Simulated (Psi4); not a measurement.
**CH5BeN (SMILES [CH3][Be][NH2]) at CAM-B3LYP/def2-SVP (sweep point 4)**

What is the vertical electron affinity of CH5BeN at CAM-B3LYP/def2-SVP (sweep point 4)? 

The calculation is run with Psi4 1.11.

### 1 The structure to begin with

CH5BeN: 8 atoms, total charge 0, spin state singlet. SMILES: `[CH3][Be][NH2]`. Geometry: a GFN2-xTB relaxation, a rough one for these elements and not checked as a minimum.

Bond lengths: Be1–C2 1.728 Å, Be1–N6 1.510 Å, C2–H3 1.089 Å, C2–H4 1.089 Å, C2–H5 1.089 Å, N6–H7 1.007 Å, N6–H8 1.007 Å. Angles: C2–Be1–N6 179.0°, Be1–C2–H3 114.0°, Be1–C2–H4 114.1°, Be1–C2–H5 113.3°, Be1–N6–H7 127.2°, Be1–N6–H8 127.3°, H3–C2–H4 104.9°, H3–C2–H5 104.9°, H4–C2–H5 104.7°, H7–N6–H8 105.5°.

### 2 A single-point energy at CAM-B3LYP/def2-SVP (sweep point 4)

File job.dat:

```
memory 1600 mb

molecule m {
  0 1
  Be     0.010610    -0.009070    -0.310080
  C     -0.001530    -0.017480     1.418010
  H      0.076390     0.971210     1.866650
  H      0.807740    -0.592530     1.864870
  H     -0.910090    -0.444960     1.840100
  N      0.006290     0.020430    -1.820140
  H      0.806980     0.031590    -2.431050
  H     -0.796400     0.040810    -2.428360
  units angstrom
  symmetry c1
}

set puream true
set scf_type pk
set dft_radial_points 99
set dft_spherical_points 590

energy('cam-b3lyp/def2-SVP')
```

Run with:

```
$ psi4 job.dat job.out -n 1
```

job.out (excerpt; [...] marks lines left out):

```text
[...]
  Running in c1 symmetry.
[...]
  Nuclear repulsion =   51.148315421945938
[...]
  Multiplicity = 1
[...]
  Nalpha       = 11
  Nbeta        = 11
[...]
    Number of basis functions: 62
[...]
   @RKS iter   1:  -110.06792180252381   -4.74940e-01   1.54345e-02 DIIS/ADIIS
[...]
   @RKS iter   8:  -110.49986051694233   -8.32030e-09   2.86758e-07 DIIS
[...]
    Orbital Energies [Eh]
    ---------------------
    Doubly Occupied:
       1A    -14.356664     2A    -10.206844     3A     -4.069841
       4A     -0.885273     5A     -0.728754     6A     -0.525211
       7A     -0.475870     8A     -0.432106     9A     -0.431736
      10A     -0.355687    11A     -0.314000
[...]
  @RKS Final Energy:  -110.49986051694233
   => Energetics <=
    Nuclear Repulsion Energy =             51.1483154219459379
    One-Electron Energy =                -249.4253226397362369
    Two-Electron Energy =                 100.0011231146473563
    DFT Exchange-Correlation Energy =     -12.2239764137993934
    Empirical Dispersion Energy =           0.0000000000000000
    VV10 Nonlocal Energy =                  0.0000000000000000
    Total Energy =                       -110.4998605169423342
[...]
 Multipole Moments:
 ------------------------------------------------------------------------------------
     Multipole            Electronic (a.u.)      Nuclear  (a.u.)        Total (a.u.)
 ------------------------------------------------------------------------------------
 L = 1.  Multiply by 2.5417464519 to convert [e a0] to [Debye]
 Dipole X            :          0.0411951           -0.0385299            0.0026652
 Dipole Y            :         -0.0113869            0.0142825            0.0028955
 Dipole Z            :         -2.4765229            1.9512852           -0.5252377
 Magnitude           :                                                    0.5252524
[...]
```

It took 8.1 s on 1 thread of AMD EPYC 9R14 (Zen 4), shared host; peak memory 0.9 GiB.

### 3 The doublet anion at the same level

File job.inp:

```
memory 1600 MB

molecule {
  -1 2
  Be     0.010610    -0.009070    -0.310080
  C     -0.001530    -0.017480     1.418010
  H      0.076390     0.971210     1.866650
  H      0.807740    -0.592530     1.864870
  H     -0.910090    -0.444960     1.840100
  N      0.006290     0.020430    -1.820140
  H      0.806980     0.031590    -2.431050
  H     -0.796400     0.040810    -2.428360
  units angstrom
  symmetry c1
}

set reference uks
set puream true
set scf_type pk
set dft_radial_points 99
set dft_spherical_points 590
set maxiter 150

result, w = energy("cam-b3lyp/def2-SVP", return_wfn=True)
```

Run with:

```
$ psi4 job.inp job.out -n 1
```

job.out (excerpt; [...] marks lines left out):

```text
[...]
  Running in c1 symmetry.
[...]
  Nuclear repulsion =   51.148315421945938
[...]
  Multiplicity = 2
[...]
  Nalpha       = 12
  Nbeta        = 11
[...]
    Number of basis functions: 62
[...]
   @UKS iter   1:  -109.87201359260035   -2.79032e-01   1.65879e-02 ADIIS/DIIS
[...]
   @UKS iter  14:  -110.41300167039873    1.99313e-08   5.52814e-07 DIIS
[...]
   @S^2 Observed:                7.530078961E-01
[...]
    Orbital Energies [Eh]
    ---------------------
    Alpha Occupied:
       1A    -14.147095     2A    -10.010847     3A     -3.807201
       4A     -0.673458     5A     -0.531358     6A     -0.317517
       7A     -0.255756     8A     -0.239475     9A     -0.237007
      10A     -0.142359    11A     -0.101149    12A      0.118595
    Alpha Virtual:
      13A      0.215017    14A      0.283691    15A      0.291771
      16A      0.345178    17A      0.361123    18A      0.363289
      19A      0.371624    20A      0.452003    21A      0.508286
      22A      0.514315    23A      0.520946    24A      0.732559
      25A      0.764007    26A      0.789063    27A      0.911599
[...]
  @UKS Final Energy:  -110.41300167039873
   => Energetics <=
    Nuclear Repulsion Energy =             51.1483154219459379
    One-Electron Energy =                -253.9664115812904299
    Two-Electron Energy =                 104.7328593914296562
    DFT Exchange-Correlation Energy =     -12.3277649024838869
    Empirical Dispersion Energy =           0.0000000000000000
    VV10 Nonlocal Energy =                  0.0000000000000000
    Total Energy =                       -110.4130016703987280
[...]
 Multipole Moments:
 ------------------------------------------------------------------------------------
     Multipole            Electronic (a.u.)      Nuclear  (a.u.)        Total (a.u.)
 ------------------------------------------------------------------------------------
 L = 1.  Multiply by 2.5417464519 to convert [e a0] to [Debye]
 Dipole X            :          0.2050730           -0.0385299            0.1665431
 Dipole Y            :         -0.0329149            0.0142825           -0.0186324
 Dipole Z            :         -2.4968748            1.9512852           -0.5455896
 Magnitude           :                                                    0.5707467
[...]
```

Run time: 19 s. Hardware: 1 thread of AMD EPYC 9R14 (Zen 4), shared host; peak memory 0.91 GiB.

### 4 Results

At CAM-B3LYP/def2-SVP (sweep point 4):

| quantity | value |
| --- | --- |
| singlet CH5BeN: total energy | -110.49986 Eh |
| singlet CH5BeN: dipole moment | 1.34 D |
| singlet CH5BeN: HOMO energy | -8.54 eV |
| singlet CH5BeN: LUMO energy | 1.32 eV |
| singlet CH5BeN: HOMO–LUMO gap | 9.87 eV |
| doublet anion: total energy | -110.41300 Eh |
| doublet anion: HOMO energy (highest over α and β) | 3.23 eV |
| doublet anion: LUMO energy (lowest over α and β) | 5.85 eV |
| doublet anion: ⟨S²⟩ | 0.753 |
| vertical electron affinity (to the doublet anion) | -2.364 eV |

What this shows: The anion lies 2.36 eV (228 kJ/mol) above the neutral: the electron isn't bound at this level, and such a value depends on the basis. Without diffuse functions anions come out too high. The HOMO (doublet anion) lies at positive energy, 3.23 eV; only total energies tell whether the electron is bound.
